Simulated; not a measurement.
# TeIrS3: a trial structure relaxed, part 2 of 3

Aim: relax TeIrS3 from this start, hexagonal perovskite (2H) type (P6_3/mmc, No. 194), and see where it ends.

DFT PBE, scalar-relativistic, plane waves, PAW. The steps go on from the part before.

**3. Coarse relaxation**

The input, input.yaml:

```yaml
crystal:
  lattice:
    - [6.6991494443, 0.0, 0.0]
    - [-3.3495747222, 5.8016336025, 0.0]
    - [0.0, 0.0, 5.7234296318]
  atoms:
    - { symbol: Te, position: [0.3333333333, 0.6666666667, 0.75] }
    - { symbol: Te, position: [0.6666666667, 0.3333333333, 0.25] }
    - { symbol: Ir, position: [0.0, 0.0, 0.5] }
    - { symbol: Ir, position: [0.0, 0.0, 0.0] }
    - { symbol: S, position: [0.146, 0.2919999999, 0.25] }
    - { symbol: S, position: [0.854, 0.146, 0.75] }
    - { symbol: S, position: [0.854, 0.7080000001, 0.75] }
    - { symbol: S, position: [0.146, 0.854, 0.25] }
    - { symbol: S, position: [0.7080000001, 0.854, 0.25] }
    - { symbol: S, position: [0.2919999999, 0.146, 0.75] }
basis:
  ecutwfc: 420
kpoints:
  mp_grid: { grid: [3, 3, 4] }
hamiltonian:
  xc: pbe
scf:
  occupations: { method: gaussian, width: 0.1 }
  lower_state_search: "off"
output:
  forces: true
  stress: true
  eigenvalues: true
relax:
  adjacent_minimum: "off"
  f_tol: 0.04
  max_steps: 70
  cell: { stress_tol: 0.4 }
```

Started as:

```bash
> dft run input.yaml --threads 1 --pin off --max-ram 2560MiB --backend cpu --events-out ev --progress --plain --runs-dir out
```

What it wrote:

```text
Warning: RAYON_NUM_THREADS=1 ignored (pool sized by the plan → 1); use --threads N
Engine: dft, x86_64-unknown-linux-gnu
Pseudopotentials: kind: paw
Pseudopotential: Te, paw, valence charge 16, recommended cutoff 420 eV (normal), Te.paw
Pseudopotential: Ir, paw, valence charge 17, recommended cutoff 420 eV (normal), Ir.paw
Pseudopotential: S, paw, valence charge 6, recommended cutoff 420 eV (normal), S.paw
Functional definition: PBE
  parameter kappa = 0.804
  parameter beta = 0.06672455060314922
  exchange = pbe_x(kappa = kappa, mu = beta*pi^2/3)
  correlation = pbe_c(beta = beta)
Crystal: 10 atoms, lattice volume = 222.447 Å³
Basis set: ecut = 420 eV, 4363 PW (Γ), exchange–correlation on 90×90×80 points (8 copies of the dense FFT grid, shifted against one another)
Bands: 62, of which v1, the nominal top of the filled ones, is band 51 counted from 1 (50 counted from 0)
Symmetry: 24 space group operations
Space group: P63/mmc (ITA 194), of the structure as read, at distance tolerance 6.1e-5 Å
k-points: 9 of 36
Non-local potential: Te, projectors of the file, l = 0: 2, l = 1: 2, l = 2: 2, l = 3: 2
Non-local potential: Ir, projectors of the file, l = 0: 3, l = 1: 2, l = 2: 2, l = 3: 1
Non-local potential: S, projectors of the file, l = 0: 2, l = 1: 2, l = 2: 2
PAW form: soft (Blöchl's): semilocal exchange-correlation on the pseudo side does not see the compensation charge
PAW one-centre angular grid: Te, 590 points (default); XC on 64 Gauss nodes
PAW one-centre angular grid: Ir, 590 points (default); XC on 64 Gauss nodes
PAW one-centre angular grid: S, 110 points (default); XC on 64 Gauss nodes
Initial density: superposition of atomic densities (neutral atoms: chi_scale 0, normalization atom), corrected by the library's trained network
Initial wavefunctions: pseudopotential atomic-orbital guess
Functional: x = pbe(κ = 0.804, μ = 0.2195149727645171), c = pbe(β = 0.06672455060314922)
SCF iter   1: F=—  HF=-43238.753991 eV  |F-HF|=—  |Δ(HF+E_count)|=         —  Δρ=1.53e-2  dr2=5.94e-1  ethr=1.77e-3  ⟨swp⟩=7.2  Hψ=2234  notcnv=0  defer=6
preconditioner: auto → Kerker (q_TF=auto, 2.396 Å⁻¹)  [metal: Δε(μ)=0.059 eV  Ē_g=8.512 eV  σ=0.100 eV  W_gap=0.32  n_scr=46 (ndim 8)  ℏωp=20.2 eV  f_vac=0.005  D(μ)=8.50/eV (n_scr^D=70)]
SCF iter   2: F=—  HF=-43238.685037 eV  |F-HF|=—  |Δ(HF+E_count)|=   6.90e-2  Δρ=4.60e-3  dr2=7.10e-2  ethr=5.83e-4  ⟨swp⟩=1.0  Hψ=648  notcnv=0  defer=6
SCF iter   3: F=—  HF=-43238.674928 eV  |F-HF|=—  |Δ(HF+E_count)|=   1.01e-2  Δρ=1.69e-3  dr2=1.08e-2  ethr=6.96e-5  ⟨swp⟩=1.2  Hψ=537  notcnv=0  defer=6
SCF iter   4: F=—  HF=-43238.673383 eV  |F-HF|=—  |Δ(HF+E_count)|=   1.55e-3  Δρ=2.87e-4  dr2=1.61e-4  ethr=1.06e-5  ⟨swp⟩=2.1  Hψ=719  notcnv=0  defer=6
SCF iter   5: F=—  HF=-43238.673387 eV  |F-HF|=—  |Δ(HF+E_count)|=   4.85e-6  Δρ=6.76e-5  dr2=2.20e-5  ethr=1.58e-7  ⟨swp⟩=2.1  Hψ=834  notcnv=0  defer=6
SCF iter   6: F=—  HF=-43238.673502 eV  |F-HF|=—  |Δ(HF+E_count)|=   1.15e-4  Δρ=2.90e-5  dr2=5.05e-6  ethr=2.15e-8  ⟨swp⟩=2.6  Hψ=828  notcnv=0  defer=6
SCF iter   7: F=—  HF=-43238.673504 eV  |F-HF|=—  |Δ(HF+E_count)|=   1.63e-6  Δρ=1.22e-5  dr2=6.52e-7  ethr=4.96e-9  ⟨swp⟩=2.0  Hψ=733  notcnv=0  defer=6
SCF iter   8: F=-43238.673504 eV  HF=-43238.673504 eV  |F-HF|=1.35e-8  |Δ(HF+E_count)|=   7.06e-8  Δρ=2.70e-6  dr2=3.35e-8  ethr=9.80e-11  ⟨swp⟩=12.2  Hψ=2435  notcnv=0
SCF 1 converged in 8 iterations: F = -43238.673504 eV  dr2 = 3.35e-8
relax step   1: F+E_penalty+E_count = -43238.67350388 eV  Δ(F+E_penalty+E_count) = +0.000e0 eV  max|allowed force component| = 4.304e0 eV/Å  Δτ_max = 0.0000 Å  P = +13.854 GPa  Ω = 222.447 Å³  (8 SCF iters, dr2 threshold 1.00e-7 eV, accepted)
Crystal: 10 atoms, lattice volume = 215.080 Å³
Basis set: ecut = 420 eV, 4219 PW (Γ), exchange–correlation on 90×90×80 points (8 copies of the dense FFT grid, shifted against one another)
Initial density: handed on by an earlier stage of this run
Initial wavefunctions: those handed on with the density
iter 1 solved again at ethr=8.95e-4 eV; its pass at ethr=3.10e-3 eV (dr2=9.13e-1 eV) is discarded
SCF iter   1: F=—  HF=-43241.211457 eV  |F-HF|=—  |Δ(HF+E_count)|=         —  Δρ=1.45e-2  dr2=9.27e-1  ethr=8.95e-4  ⟨swp⟩=1.0  Hψ=2809  notcnv=0
preconditioner: auto → Resta (q_TF=auto, 2.409 Å⁻¹)  ε∞=7.8  [insulator: Δε(μ)=0.100 eV  Ē_g=7.896 eV  σ=0.100 eV  W_gap=0.52  n_scr=58 (ndim 8)  ℏωp=20.6 eV  f_vac=0.000  D(μ)=5.14/eV (n_scr^D=26)  ε∞_Penn≈7.8]
SCF iter   2: F=—  HF=-43241.153176 eV  |F-HF|=—  |Δ(HF+E_count)|=   5.83e-2  Δρ=8.08e-3  dr2=2.59e-1  ethr=8.95e-4  ⟨swp⟩=1.0  Hψ=558  notcnv=0
preconditioner: auto → Kerker (q_TF=auto, 2.409 Å⁻¹)  [metal: Δε(μ)=0.046 eV  Ē_g=7.888 eV  σ=0.100 eV  W_gap=0.26  n_scr=58 (ndim 8)  ℏωp=20.6 eV  f_vac=0.000  D(μ)=6.59/eV (n_scr^D=46)]
SCF iter   3: F=—  HF=-43241.125850 eV  |F-HF|=—  |Δ(HF+E_count)|=   2.73e-2  Δρ=1.20e-3  dr2=6.16e-3  ethr=2.54e-4  ⟨swp⟩=1.0  Hψ=558  notcnv=0
SCF iter   4: F=—  HF=-43241.126264 eV  |F-HF|=—  |Δ(HF+E_count)|=   4.14e-4  Δρ=4.78e-4  dr2=4.64e-4  ethr=6.04e-6  ⟨swp⟩=2.1  Hψ=689  notcnv=0
SCF iter   5: F=—  HF=-43241.126473 eV  |F-HF|=—  |Δ(HF+E_count)|=   2.09e-4  Δρ=1.10e-4  dr2=5.18e-5  ethr=4.55e-7  ⟨swp⟩=2.0  Hψ=776  notcnv=0
SCF iter   6: F=—  HF=-43241.126488 eV  |F-HF|=—  |Δ(HF+E_count)|=   1.44e-5  Δρ=3.24e-5  dr2=3.83e-6  ethr=5.08e-8  ⟨swp⟩=2.0  Hψ=787  notcnv=0
SCF iter   7: F=-43241.126488 eV  HF=-43241.126488 eV  |F-HF|=3.07e-8  |Δ(HF+E_count)|=   9.44e-8  Δρ=9.14e-6  dr2=1.27e-7  ethr=9.80e-10  ⟨swp⟩=8.3  Hψ=2369  notcnv=0
SCF 2 converged in 7 iterations: F = -43241.126488 eV  dr2 = 1.27e-7
relax step   2: F+E_penalty+E_count = -43241.12648768 eV  Δ(F+E_penalty+E_count) = -2.453e0 eV  max|allowed force component| = 2.715e-1 eV/Å  Δτ_max = 0.1978 Å  P = -0.796 GPa  Ω = 215.080 Å³  energy of the carried Pulay correction = +1.145e-3 eV  (7 SCF iters, dr2 threshold 1.00e-6 eV, accepted)
Crystal: 10 atoms, lattice volume = 207.524 Å³
Basis set: ecut = 420 eV, 4063 PW (Γ), exchange–correlation on 90×90×80 points (8 copies of the dense FFT grid, shifted against one another)
iter 1 solved again at ethr=1.81e-5 eV; its pass at ethr=3.10e-3 eV (dr2=1.84e-2 eV) is discarded
SCF iter   1: F=—  HF=-43241.199899 eV  |F-HF|=—  |Δ(HF+E_count)|=         —  Δρ=3.31e-3  dr2=1.85e-2  ethr=1.81e-5  ⟨swp⟩=1.0  Hψ=2909  notcnv=0
preconditioner: auto → Kerker (q_TF=auto, 2.424 Å⁻¹)  [metal: Δε(μ)=0.064 eV  Ē_g=7.954 eV  σ=0.100 eV  W_gap=0.34  n_scr=46 (ndim 8)  ℏωp=20.9 eV  f_vac=0.000  D(μ)=8.52/eV (n_scr^D=70)]
SCF iter   2: F=—  HF=-43241.197975 eV  |F-HF|=—  |Δ(HF+E_count)|=   1.92e-3  Δρ=1.85e-3  dr2=7.99e-3  ethr=1.81e-5  ⟨swp⟩=1.0  Hψ=558  notcnv=0
SCF iter   3: F=—  HF=-43241.196807 eV  |F-HF|=—  |Δ(HF+E_count)|=   1.17e-3  Δρ=2.23e-4  dr2=2.19e-4  ethr=7.83e-6  ⟨swp⟩=2.4  Hψ=760  notcnv=0
SCF iter   4: F=—  HF=-43241.196920 eV  |F-HF|=—  |Δ(HF+E_count)|=   1.13e-4  Δρ=7.63e-5  dr2=2.42e-5  ethr=2.15e-7  ⟨swp⟩=2.3  Hψ=825  notcnv=0
SCF iter   5: F=—  HF=-43241.196924 eV  |F-HF|=—  |Δ(HF+E_count)|=   4.55e-6  Δρ=2.12e-5  dr2=2.19e-6  ethr=2.37e-8  ⟨swp⟩=2.0  Hψ=757  notcnv=0
SCF iter   6: F=-43241.196924 eV  HF=-43241.196924 eV  |F-HF|=1.27e-8  |Δ(HF+E_count)|=   2.65e-7  Δρ=4.32e-6  dr2=5.86e-8  ethr=9.80e-10  ⟨swp⟩=6.2  Hψ=2244  notcnv=0
SCF 3 converged in 6 iterations: F = -43241.196924 eV  dr2 = 5.86e-8
relax step   3: F+E_penalty+E_count = -43241.19692436 eV  Δ(F+E_penalty+E_count) = -7.044e-2 eV  max|allowed force component| = 4.306e-2 eV/Å  Δτ_max = 0.0443 Å  P = -0.057 GPa  Ω = 207.524 Å³  energy of the carried Pulay correction = +2.361e-3 eV  (6 SCF iters, dr2 threshold 1.00e-6 eV, accepted)
[... 12 lines left out ...]
relax step   4: F+E_penalty+E_count = -43241.23803360 eV  Δ(F+E_penalty+E_count) = -4.111e-2 eV  max|allowed force component| = 1.016e-1 eV/Å  Δτ_max = 0.0248 Å  P = +0.250 GPa  Ω = 204.137 Å³  energy of the carried Pulay correction = +2.920e-3 eV  (6 SCF iters, dr2 threshold 1.00e-6 eV, accepted)
[... 11 lines left out ...]
relax step   5: F+E_penalty+E_count = -43241.20270674 eV  Δ(F+E_penalty+E_count) = +3.533e-2 eV  max|allowed force component| = 2.839e-1 eV/Å  Δτ_max = 0.0159 Å  P = +0.512 GPa  Ω = 202.613 Å³  energy of the carried Pulay correction = +3.174e-3 eV  (6 SCF iters, dr2 threshold 1.00e-6 eV, rejected (line search))
[... 12 lines left out ...]
relax step   6: F+E_penalty+E_count = -43241.26366684 eV  Δ(F+E_penalty+E_count) = -2.563e-2 eV  max|allowed force component| = 4.208e-2 eV/Å  Δτ_max = 0.0090 Å  P = -0.057 GPa  Ω = 206.080 Å³  energy of the carried Pulay correction = +2.598e-3 eV  (8 SCF iters, accepted)
[... 12 lines left out ...]
relax step   7: F+E_penalty+E_count = -43241.26580389 eV  Δ(F+E_penalty+E_count) = -2.137e-3 eV  max|allowed force component| = 3.565e-3 eV/Å  Δτ_max = 0.0035 Å  P = -0.010 GPa  Ω = 206.543 Å³  energy of the carried Pulay correction = +2.522e-3 eV  (6 SCF iters, dr2 threshold 4.82e-7 eV, accepted)
Initial wavefunctions: pseudopotential atomic-orbital guess (no wavefunctions were taken with the density)
iter 1 solved again at ethr=1.69e-7 eV; its pass at ethr=3.10e-3 eV (dr2=1.72e-4 eV) is discarded
SCF iter   1: F=—  HF=-43241.263223 eV  |F-HF|=—  |Δ(HF+E_count)|=         —  Δρ=1.11e-4  dr2=3.96e-6  ethr=1.69e-7  ⟨swp⟩=3.6  Hψ=3681  notcnv=0
preconditioner: auto → Kerker (q_TF=auto, 2.426 Å⁻¹)  [metal: Δε(μ)=0.042 eV  Ē_g=7.963 eV  σ=0.100 eV  W_gap=0.23  n_scr=46 (ndim 8)  ℏωp=21.0 eV  f_vac=0.000  D(μ)=5.67/eV (n_scr^D=32)]
SCF iter   2: F=—  HF=-43241.263402 eV  |F-HF|=—  |Δ(HF+E_count)|=   1.80e-4  Δρ=5.70e-5  dr2=9.96e-7  ethr=3.88e-9  ⟨swp⟩=2.3  Hψ=977  notcnv=0
SCF iter   3: F=—  HF=-43241.263403 eV  |F-HF|=—  |Δ(HF+E_count)|=   4.98e-7  Δρ=5.88e-6  dr2=1.87e-8  ethr=9.76e-10  ⟨swp⟩=2.3  Hψ=987  notcnv=0
iter 4 did not close the SCF: its close was put off for the readings that it lacked (scf_convergence_deferred on its scf_iter line)
SCF iter   4: F=-43241.263403 eV  HF=-43241.263403 eV  |F-HF|=5.17e-10  |Δ(HF+E_count)|=   1.00e-8  Δρ=6.98e-7  dr2=1.18e-9  ethr=1.83e-11  ⟨swp⟩=2.0  Hψ=1002  notcnv=0
iter 5 did not close the SCF: its close was put off for the readings that it lacked (scf_convergence_deferred on its scf_iter line)
SCF iter   5: F=-43241.263403 eV  HF=-43241.263403 eV  |F-HF|=1.31e-10  |Δ(HF+E_count)|=  2.11e-10  Δρ=2.14e-7  dr2=2.51e-10  ethr=1.16e-12  ⟨swp⟩=2.6  Hψ=955  notcnv=0
SCF iter   6: F=-43241.263403 eV  HF=-43241.263403 eV  |F-HF|=2.18e-11  |Δ(HF+E_count)|=  1.46e-11  Δρ=6.45e-8  dr2=2.22e-11  ethr=1.00e-12  ⟨swp⟩=3.9  Hψ=1675  notcnv=0
SCF 8 converged in 6 iterations: F = -43241.263403 eV  dr2 = 2.22e-11
relax step   8: F+E_penalty+E_count = -43241.26340283 eV  Δ(F+E_penalty+E_count) = +2.401e-3 eV  max|allowed force component| = 3.367e-3 eV/Å  Δτ_max = 0.0000 Å  P = -0.008 GPa  Ω = 206.543 Å³  stress off target by 8.24e-3 GPa  SCF on the basis re-selected at this cell (its energy is not comparable with the rows above)  (6 SCF iters)
basis re-selected at this cell: Δ(F+E_penalty+E_count) = +2.401e-3 eV, ΔP = +0.003 GPa vs the last step (what re-selecting the basis moved, of the pressure what is left beyond the Pulay correction that the steps carried, after the strain that the cell walked since its last selection, with what the two solves' SCF thresholds leave and, on support functions, any second-order correction that the steps lacked; it is no measure of the basis error at this ecutwfc). This SCF's stress stands 8.24e-3 GPa from its target on what of the cell is left free (relax.cell.stress_tol is 4.00e-1 GPa) and its largest allowed force component is 3.37e-3 eV/Å (relax.f_tol is 4.00e-2 eV/Å): within both
SCF converged after 6 iterations
Free energy (F): -43241.263403 eV
Harris-Foulkes:  -43241.263403 eV  (|F-HF|=2.18e-11)
Internal energy: -43241.235068 eV  (E = F + TS)
E sigma→0 (E₀):  -43241.249235 eV
Entropy (-TS):   -0.028335 eV (-2.834 meV/atom)
Fermi energy:    9.735823 eV
--- Per-component energies (eV) ---
  E_band       = -1069.900726
  E_kinetic    = 2237.393760
  E_local      = -8011.513564  (includes V_loc(G=0)·N_el)
  E_nonlocal   = -303.287008
  E_hartree    = 3792.076406
  E_xc         = -1361.005870
  E_vxc        = -1325.046003  (∫ρ·V_xc dr)
  E_paw        = -31371.665717  (= ΣΔE_a)
  E_vpaw       = -1251.600766  (= ΣTr[D̂ρ^β])
  E_aug_tail   = -0.000203  (compensation charges beyond the density's cutoff)
  E_ewald      = -8223.232872
  E_smearing   = -0.028335  (= −TS)
  E_closure    = 0.000000  (closes the sum)
  Σ components = -43241.263403   (vs F -43241.263403, Δ=0.00e0)
--- Forces (eV/Å), atoms counted from 1 ---
  atom   1  Te     0.00000000    -0.00000000     0.00000000
  atom   2  Te     0.00000000     0.00000000     0.00000000
  atom   3  Ir     0.00000000     0.00000000     0.00000000
  atom   4  Ir     0.00000000    -0.00000000     0.00000000
  atom   5  S      0.00000000    -0.00336708     0.00000000
  atom   6  S      0.00291598    -0.00168354     0.00000000
  atom   7  S     -0.00000000     0.00336708     0.00000000
  atom   8  S     -0.00291598     0.00168354     0.00000000
  atom   9  S      0.00291598     0.00168354     0.00000000
  atom  10  S     -0.00291598    -0.00168354     0.00000000
  max |Σ_I F_I| component: 1.50e-17 eV/Å
--- Stress (GPa, compression-positive) ---
       -0.008240       0.000000       0.000000
        0.000000      -0.008240       0.000000
        0.000000       0.000000      -0.006639
  P = ⅓ Tr σ = -0.0077 GPa (-0.077 kbar)
--- Band table (eV; the first three rows and the last of 9) ---
  k-point 0: bands = ["-83.0138", "-82.9991", "-40.3358", "-40.0188", "-39.7878", "-39.7878", "-39.7525", "-39.7525", "-27.3113", "-27.3113", "-27.3113", "-27.3113", "-27.2250", "-27.2250", "-27.2247", "-27.2247", "-27.1911", "-27.1910", "-5.0232", "-2.9858", "-2.9858", "-2.9121", "-2.6954", "-2.6954", "-0.6216", "-0.5257", "2.6903", "3.0925", "3.2815", "3.2815", "4.8060", "4.8060", "5.1534", "5.8318", "5.8318", "5.9335", "5.9335", "6.1114", "6.4698", "6.4698", "7.4722", "7.7680", "7.7680", "7.8006", "7.8006", "8.3357", "8.3357", "8.3372", "8.4400", "9.6828", "10.5335", "10.8559", "11.4613", "11.4613", "11.4890", "11.4890", "11.9424", "11.9424", "13.9008", "13.9008", "15.5774", "16.0357"]
  k-point 1: bands = ["-83.0116", "-83.0012", "-40.2901", "-40.0660", "-39.7826", "-39.7826", "-39.7577", "-39.7577", "-27.3113", "-27.3113", "-27.3113", "-27.3113", "-27.2249", "-27.2249", "-27.2247", "-27.2247", "-27.1911", "-27.1910", "-4.7784", "-3.3148", "-2.9318", "-2.9318", "-2.7252", "-2.7252", "-0.6020", "-0.4691", "2.7933", "3.5112", "3.5112", "3.8476", "4.4331", "4.4900", "4.4900", "5.1846", "5.1846", "5.4891", "5.4891", "5.7561", "7.3876", "7.3876", "7.7429", "7.7429", "8.0494", "8.0494", "8.4088", "8.5106", "8.5908", "8.8575", "8.8575", "9.4603", "9.4837", "10.7850", "10.9474", "10.9474", "11.8372", "11.8372", "12.4049", "12.4049", "13.4011", "13.4011", "14.9789", "15.3956"]
  k-point 2: bands = ["-83.0064", "-83.0064", "-40.1789", "-40.1789", "-39.7702", "-39.7702", "-39.7702", "-39.7702", "-27.3113", "-27.3113", "-27.3113", "-27.3113", "-27.2248", "-27.2248", "-27.2248", "-27.2248", "-27.1910", "-27.1910", "-4.1206", "-4.1206", "-2.8164", "-2.8164", "-2.8164", "-2.8164", "-0.4845", "-0.4845", "3.3386", "3.3386", "4.0437", "4.0437", "4.0437", "4.0437", "4.8987", "4.8987", "4.8987", "4.8987", "5.2297", "5.2297", "7.8669", "7.8669", "7.8669", "7.8669", "8.1291", "8.1291", "8.7672", "8.7672", "8.7672", "8.7672", "8.9912", "8.9912", "10.3210", "10.3210", "11.3467", "11.3467", "11.3467", "11.3467", "12.8733", "12.8733", "12.8733", "12.8733", "15.1576", "15.1576"]
  k-point 8: bands = ["-83.0064", "-83.0064", "-40.1789", "-40.1789", "-39.7702", "-39.7702", "-39.7702", "-39.7702", "-27.3113", "-27.3113", "-27.3113", "-27.3113", "-27.2248", "-27.2248", "-27.2248", "-27.2248", "-27.1910", "-27.1910", "-3.6711", "-3.6711", "-3.2825", "-3.2825", "-2.9193", "-2.9193", "-0.8031", "-0.8031", "3.9326", "3.9326", "4.4460", "4.4460", "4.5943", "4.5943", "4.8569", "4.8569", "5.3550", "5.3550", "5.3587", "5.3587", "6.9850", "6.9850", "7.5609", "7.5609", "7.9885", "7.9885", "8.6541", "8.6541", "9.2136", "9.2136", "9.3146", "9.3146", "9.5469", "9.5469", "10.0213", "10.0213", "10.2506", "10.2506", "12.1408", "12.1408", "12.4850", "12.4850", "16.7041", "16.7041"]
--- Relaxed structure (7 steps of the walk, 6 accepted, 1 SCFs on fresh bases) ---
  F+E_penalty+E_count = -43241.26340283 eV   max|allowed force component| = 3.367e-3 eV/Å   (the final SCF, on the basis selected at the relaxed cell)
  cell:  # Å, volume = 206.5430 Å³
    - [6.519906099235086, 2.8095071843409647e-11, 0.0]
    - [-3.259953049641874, 5.646404312212642, 0.0]
    - [0.0, 0.0, 5.6104424015556]
  atoms:
    - { symbol: Te, position: [0.3333333333333333, 0.6666666666666669, 0.75] }
    - { symbol: Te, position: [0.6666666666666667, 0.33333333333333326, 0.25] }
    - { symbol: Ir, position: [3.2006086180483584e-19, -7.064017641935073e-19, 0.5] }
    - { symbol: Ir, position: [3.200608618048358e-19, -7.064017641935075e-19, -7.571233777025504e-35] }
    - { symbol: S, position: [0.16791968045750558, 0.33583936091501115, 0.25] }
    - { symbol: S, position: [0.8320803195424945, 0.16791968045750555, 0.75] }
    - { symbol: S, position: [0.8320803195424944, 0.6641606390849889, 0.75] }
    - { symbol: S, position: [0.16791968045750552, 0.8320803195424943, 0.25] }
    - { symbol: S, position: [0.6641606390849887, 0.8320803195424943, 0.25] }
    - { symbol: S, position: [0.33583936091501115, 0.16791968045750558, 0.75] }
```

Wall time 26 s (1 thread of AMD EPYC 9R45 (Zen 5), shared host); peak memory 0.58 GiB.

Relaxation path:

| step | E - E(step 1) (eV/cell) | largest force component (eV/Å) | pressure (GPa) | volume (Å³) |
| --- | --- | --- | --- | --- |
| 1 | 0.0000 | 4.3036 | 13.85 | 222.45 |
| 2 | -2.4530 | 0.2715 | -0.80 | 215.08 |
| 3 | -2.5234 | 0.0431 | -0.06 | 207.52 |
| 4 | -2.5645 | 0.1016 | 0.25 | 204.14 |
| 5 | -2.5292 | 0.2839 | 0.51 | 202.61 |
| 6 | -2.5902 | 0.0421 | -0.06 | 206.08 |
| 7 | -2.5923 | 0.0036 | -0.01 | 206.54 |
| 8 | -2.5899 | 0.0034 | -0.01 | 206.54 |

Step 1 is the start. Step 8 repeats the geometry before it on a plane-wave basis chosen anew for that cell, so its energy need not be comparable with the rows above. Step 5 was tried and not accepted.

|  | before | after | change |
| --- | --- | --- | --- |
| a (Å) | 6.699 | 6.520 | -2.7 % |
| b (Å) | 6.699 | 6.520 | -2.7 % |
| c (Å) | 5.723 | 5.610 | -2.0 % |
| volume (Å³/atom) | 22.24 | 20.65 | -7.1 % |
| shortest distance (Å) | 2.217 | 2.359 | +6.4 % |
| space group (0.01 Å) | P6_3/mmc | P6_3/mmc | same |

The run keeps the 24 symmetry operations of the start, so it could not have lowered the symmetry.

(Part 2 of 3 ends here.)
